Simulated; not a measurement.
Task: a rigid torsion scan of C2H7NSSi, SMILES NCC([SiH3])=S, with the program, Python API. Give the script and its output. Level of theory (for the species named): r2SCAN, cc-pVDZ basis, multiplicity 1, D3BJ dispersion.

```yaml
atoms:
  - { symbol: N, position_ang: [-1.7198, -0.5575, 0.4904] }
  - { symbol: C, position_ang: [-0.4227, -0.2593, 0.9799] }
  - { symbol: C, position_ang: [0.2425, 0.6944, 0.0212] }
  - { symbol: Si, position_ang: [1.4787, 0.0188, -1.2947] }
  - { symbol: S, position_ang: [0.0686, 2.3487, 0.0960] }
  - { symbol: H, position_ang: [-2.2699, -1.0804, 1.1471] }
  - { symbol: H, position_ang: [-2.2549, 0.3740, 0.4548] }
  - { symbol: H, position_ang: [0.1679, -1.1836, 1.0496] }
  - { symbol: H, position_ang: [-0.4676, 0.1947, 2.0277] }
  - { symbol: H, position_ang: [2.7582, 0.6319, -1.2136] }
  - { symbol: H, position_ang: [1.6143, -1.4509, -1.0780] }
  - { symbol: H, position_ang: [0.8818, 0.2141, -2.6462] }
```

The script, `torsion.py`:
```python
"""Rigid torsion scan of C2H7NSSi."""

import logging
import sys

import dft
from ase import Atoms

logging.basicConfig(stream=sys.stdout, format="%(levelname)s:%(name)s:%(message)s")
log = logging.getLogger("c2h7nssi")
log.setLevel(logging.INFO)


def main() -> None:
    atoms = Atoms(["N", "C", "C", "Si", "S", "H", "H", "H", "H", "H", "H", "H"], positions=[
        (-1.7198, -0.5575, 0.4904),
        (-0.4227, -0.2593, 0.9799),
        (0.2425, 0.6944, 0.0212),
        (1.4787, 0.0188, -1.2947),
        (0.0686, 2.3487, 0.096),
        (-2.2699, -1.0804, 1.1471),
        (-2.2549, 0.374, 0.4548),
        (0.1679, -1.1836, 1.0496),
        (-0.4676, 0.1947, 2.0277),
        (2.7582, 0.6319, -1.2136),
        (1.6143, -1.4509, -1.078),
        (0.8818, 0.2141, -2.6462),
    ])

    # relax first, so that the scan starts from a minimum
    first = (
        dft.Crystal.molecule_from_ase(atoms).calculation()
        .basis(gaussian="cc-pVDZ")
        .functional("r2scan", dispersion="d3bj")
        .accuracy("medium")
        .scf(lower_state_search="standard")
        .relax(force_tolerance=0.02, max_steps=80)
    )
    atoms.positions = first.run().report["positions_ang"]

    start = atoms.get_dihedral(2, 1, 0, 5)
    energies = {}
    for turn in range(0, 360, 40):
        turned = atoms.copy()
        turned.set_dihedral(2, 1, 0, 5, start + turn, indices=[0, 5, 6])
        calculation = (
            dft.Crystal.molecule_from_ase(turned).calculation()
            .basis(gaussian="cc-pVDZ")
            .functional("r2scan", dispersion="d3bj")
            .accuracy("medium")
            .scf(lower_state_search="standard")
        )
        energies[round((start + turn) % 360)] = calculation.run().report["free_energy_ev"]
    floor = min(energies.values())
    log.info("dihedral C2-C1-N0-H5 (deg)   E - E(min) (kcal/mol)")
    for angle, e in sorted(energies.items()):
        log.info(f"{angle:8d} {23.060548 * (e - floor):14.3f}  " + "#" * int(30 * (e - floor) / max(max(energies.values()) - floor, 1e-9)))


if __name__ == "__main__":
    main()
```

```console
$ python torsion.py
DeckWarning: the engine holds no damping parameters fitted to this dispersion correction and functional, so the run takes those fitted to r2scan beside the three-body term, which d3bj leaves out (hamiltonian.dispersion, under Limitations)
INFO:c2h7nssi:dihedral C2-C1-N0-H5 (deg)   E - E(min) (kcal/mol)
INFO:c2h7nssi:       1          8.611  ########################
INFO:c2h7nssi:      41          9.757  ###########################
INFO:c2h7nssi:      81          5.839  ################
INFO:c2h7nssi:     121          2.525  #######
INFO:c2h7nssi:     161          0.000
INFO:c2h7nssi:     201          3.888  ##########
INFO:c2h7nssi:     241         10.751  ##############################
INFO:c2h7nssi:     281          7.230  ####################
INFO:c2h7nssi:     321          4.144  ###########
```
(Warnings from the package without file and line.)

Reading the output:
- These settings explore the input space; basis and method may be short of convergence.
- The scan is rigid and the energies are electronic, in a modest basis. With rigid groups the curve can differ much from the relaxed path, the start wasn't checked as a minimum of this torsion, and equivalent turns needn't return to the same energy.
- A dispersion term here runs with damping parameters fitted for another variant or functional.
- Timing: 4.7 min on 1 thread of Arm Neoverse V1, on a shared host, peak memory 0.27 GiB.
